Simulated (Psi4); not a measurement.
**SiH3O4 (SMILES [O][Si](O)(O)O) at UDSD-PBEP86/6-31G(d) (density fitting for correlation, spherical functions)**

What is the vertical ionisation energy of SiH3O4 at UDSD-PBEP86/6-31G* (density fitting for correlation, spherical functions)? 

The results are computed with Psi4 1.11.

5 further runs of the same task are left out: 2 that didn't finish, 3 set aside as unsound or not needed.

### 1 The structure to begin with

The species is SiH3O4 (8 atoms), meant as a doublet with charge 0. As SMILES, `[O][Si](O)(O)O`. The coordinates come from a PBE0-D4/def2-TZVP relaxation. This is one conformer, not always the lowest.

Bond lengths: O1–Si2 1.656 Å, Si2–O3 1.631 Å, Si2–O4 1.622 Å, Si2–O5 1.624 Å, O3–H6 0.959 Å, O4–H7 0.959 Å, O5–H8 0.958 Å. Angles: O1–Si2–O3 102.2°, O1–Si2–O4 107.0°, O1–Si2–O5 116.5°, O3–Si2–O4 116.6°, O3–Si2–O5 108.2°, O4–Si2–O5 106.6°, Si2–O3–H6 117.6°, Si2–O4–H7 116.9°, Si2–O5–H8 118.2°.

### 2 A single-point energy at UDSD-PBEP86/6-31G(d) (density fitting for correlation, spherical functions)

The input, h3o4si.xyz:

```xyz
8
H3O4Si
O     -1.417600     0.247800     1.193000
Si    -0.195800     0.058700     0.091000
O      1.117100    -0.067300     1.049800
O     -0.249900     1.339100    -0.902700
O     -0.266300    -1.263500    -0.849700
H      1.271400     0.633000     1.686700
H     -0.094000     1.173100    -1.833800
H     -0.165000    -2.120800    -0.434300
```

The input, calc.py:

```python
import psi4

psi4.set_memory('2200 MB')
psi4.set_num_threads(1)
psi4.set_output_file('psi4.out', False)

with open('h3o4si.xyz') as f:
    atoms = ''.join(f.readlines()[2:])
geom = psi4.geometry('0 2\n' + atoms + 'symmetry c1\nno_reorient\nno_com')

psi4.set_options({
    'basis': '6-31G*',
    'reference': 'uks',
    'puream': True,
    'e_convergence': 1e-09,
    'd_convergence': 1e-08,
    'scf_type': 'pk',
    'dft_radial_points': 99,
    'dft_spherical_points': 590,
    'num_frozen_docc': 9,
    'maxiter': 100,
})

e, wfn = psi4.energy('dsd-pbep86', molecule=geom, return_wfn=True)
print(f'dsd-pbep86 energy: {e:.10f} Eh')
```

Command:

```bash
python calc.py
```

psi4.out:

```text
[...]
  Running in c1 symmetry.
[...]
  Nuclear repulsion =  257.364163159559894
[...]
  Multiplicity = 2
[...]
  Nalpha       = 25
  Nbeta        = 24
[...]
    Number of basis functions: 80
[...]
   @UKS iter   1:  -590.78903112785099   -9.77696e-01   9.06031e-03 DIIS/ADIIS
[...]
   @UKS iter  25:  -591.02680601843224   -2.72848e-12   6.47375e-09 DIIS
[...]
   @S^2 Observed:                7.541268983E-01
[...]
    Orbital Energies [Eh]
    ---------------------
    Alpha Occupied:
       1A    -67.920216     2A    -20.129345     3A    -20.081813
       4A    -20.081325     5A    -20.079519     6A     -5.904792
       7A     -4.096580     8A     -4.096379     9A     -4.096094
      10A     -1.281519    11A     -1.240851    12A     -1.236131
      13A     -1.228557    14A     -0.726717    15A     -0.670051
      16A     -0.665102    17A     -0.591787    18A     -0.568360
      19A     -0.527092    20A     -0.510890    21A     -0.501972
      22A     -0.488084    23A     -0.479254    24A     -0.459089
      25A     -0.450145
    Alpha Virtual:
[...]
  @UKS Final Energy:  -591.02680601843224
   => Energetics <=
    Nuclear Repulsion Energy =            257.3641631595598938
    One-Electron Energy =               -1329.9185053094984141
    Two-Electron Energy =                 497.6095936156883681
    DFT Exchange-Correlation Energy =     -16.0820574841820374
    Empirical Dispersion Energy =           0.0000000000000000
    VV10 Nonlocal Energy =                  0.0000000000000000
    Total Energy =                       -591.0268060184322394
[...]
 Multipole Moments:
 ------------------------------------------------------------------------------------
     Multipole            Electronic (a.u.)      Nuclear  (a.u.)        Total (a.u.)
 ------------------------------------------------------------------------------------
 L = 1.  Multiply by 2.5417464519 to convert [e a0] to [Debye]
 Dipole X            :         16.1105110          -15.6136731            0.4968378
 Dipole Y            :         -5.0965089            4.8299510           -0.2665579
 Dipole Z            :         -8.8831944            8.7225978           -0.1605965
 Magnitude           :                                                    0.5862527
[...]
```

On the terminal:

```text
dsd-pbep86 energy: -591.4155531023 Eh
```

It took 30 s on 1 thread of Intel Xeon Platinum 8375C at 2.90GHz (Ice Lake), shared host; peak memory 1.2 GiB.

### 3 The singlet cation, same level

The input, input.inp:

```
memory 2200 MB

molecule {
  1 1
  O
  Si 1 1.656188
  O 2 1.630607 1 102.21364
  O 2 1.621663 3 116.62692 1 116.34852
  O 2 1.624223 4 106.64247 1 125.36442
  H 3 0.959099 2 117.61851 4 61.98891
  H 4 0.958545 2 116.9402 5 -14.67851
  H 5 0.958009 2 118.21315 4 174.49635
  symmetry c1
}

set basis 6-31G*
set puream true
set e_convergence 1e-09
set d_convergence 1e-08
set scf_type pk
set dft_radial_points 99
set dft_spherical_points 590
set num_frozen_docc 9

energy("dsd-pbep86")
print_variables()
```

Command:

```bash
psi4 -n 1 input.inp input.out
```

input.out:

```text
[...]
  Running in c1 symmetry.
[...]
  Nuclear repulsion =  257.364151593250540
[...]
  Multiplicity = 1
[...]
  Nalpha       = 24
  Nbeta        = 24
[...]
    Number of basis functions: 80
[...]
   @RKS iter   1:  -590.32843206071686   -5.17097e-01   8.39188e-03 DIIS/ADIIS
[...]
   @RKS iter  24:  -590.51434360661278   -1.15961e-11   7.34466e-09 DIIS
[...]
    Orbital Energies [Eh]
    ---------------------
    Doubly Occupied:
       1A    -68.186527     2A    -20.563029     3A    -20.386487
       4A    -20.324552     5A    -20.295093     6A     -6.171263
       7A     -4.364283     8A     -4.362362     9A     -4.361597
      10A     -1.571774    11A     -1.520014    12A     -1.480439
      13A     -1.450593    14A     -0.989076    15A     -0.932469
      16A     -0.897735    17A     -0.887913    18A     -0.851822
      19A     -0.791280    20A     -0.742792    21A     -0.726235
      22A     -0.713320    23A     -0.699499    24A     -0.670731
[...]
  @RKS Final Energy:  -590.51434360661278
   => Energetics <=
    Nuclear Repulsion Energy =            257.3641515932505399
    One-Electron Energy =               -1316.5115587840891749
    Two-Electron Energy =                 484.5734149863284870
    DFT Exchange-Correlation Energy =     -15.9403514021024861
    Empirical Dispersion Energy =           0.0000000000000000
    VV10 Nonlocal Energy =                  0.0000000000000000
    Total Energy =                       -590.5143436066126696
[...]
 Multipole Moments:
 ------------------------------------------------------------------------------------
     Multipole            Electronic (a.u.)      Nuclear  (a.u.)        Total (a.u.)
 ------------------------------------------------------------------------------------
 L = 1.  Multiply by 2.5417464519 to convert [e a0] to [Debye]
 Dipole X            :         -0.2472893            0.2439036           -0.0033857
 Dipole Y            :         -0.2599699           -0.3764000           -0.6363699
 Dipole Z            :         -2.2251625            1.6901732           -0.5349893
 Magnitude           :                                                    0.8313793
[...]
```

It took 19 s on 1 thread of Intel Xeon Platinum 8375C at 2.90GHz (Ice Lake), shared host; peak memory 1.2 GiB.

### 4 What came out

Level: UDSD-PBEP86/6-31G* (density fitting for correlation, spherical functions), 9 core orbitals frozen.

| quantity | value |
| --- | --- |
| doublet SiH3O4: total energy | -591.41555 Eh |
| doublet SiH3O4: HOMO energy (SCF part's orbitals) (highest over α and β) | -11.85 eV |
| doublet SiH3O4: LUMO energy (SCF part's orbitals) (lowest over α and β) | -0.39 eV |
| doublet SiH3O4: ⟨S²⟩ | 0.754 |
| singlet cation: total energy | -590.93949 Eh |
| singlet cation: HOMO energy (SCF part's orbitals) | -18.25 eV |
| singlet cation: LUMO energy (SCF part's orbitals) | -13.00 eV |
| singlet cation: HOMO–LUMO gap (SCF part's orbitals) | 5.25 eV |
| vertical ionisation energy (to the singlet cation) | 12.954 eV |

In words: The vertical ionisation energy comes to 12.95 eV (1250 kJ/mol). Only the singlet of the ionised species was computed; a triplet could lie lower.
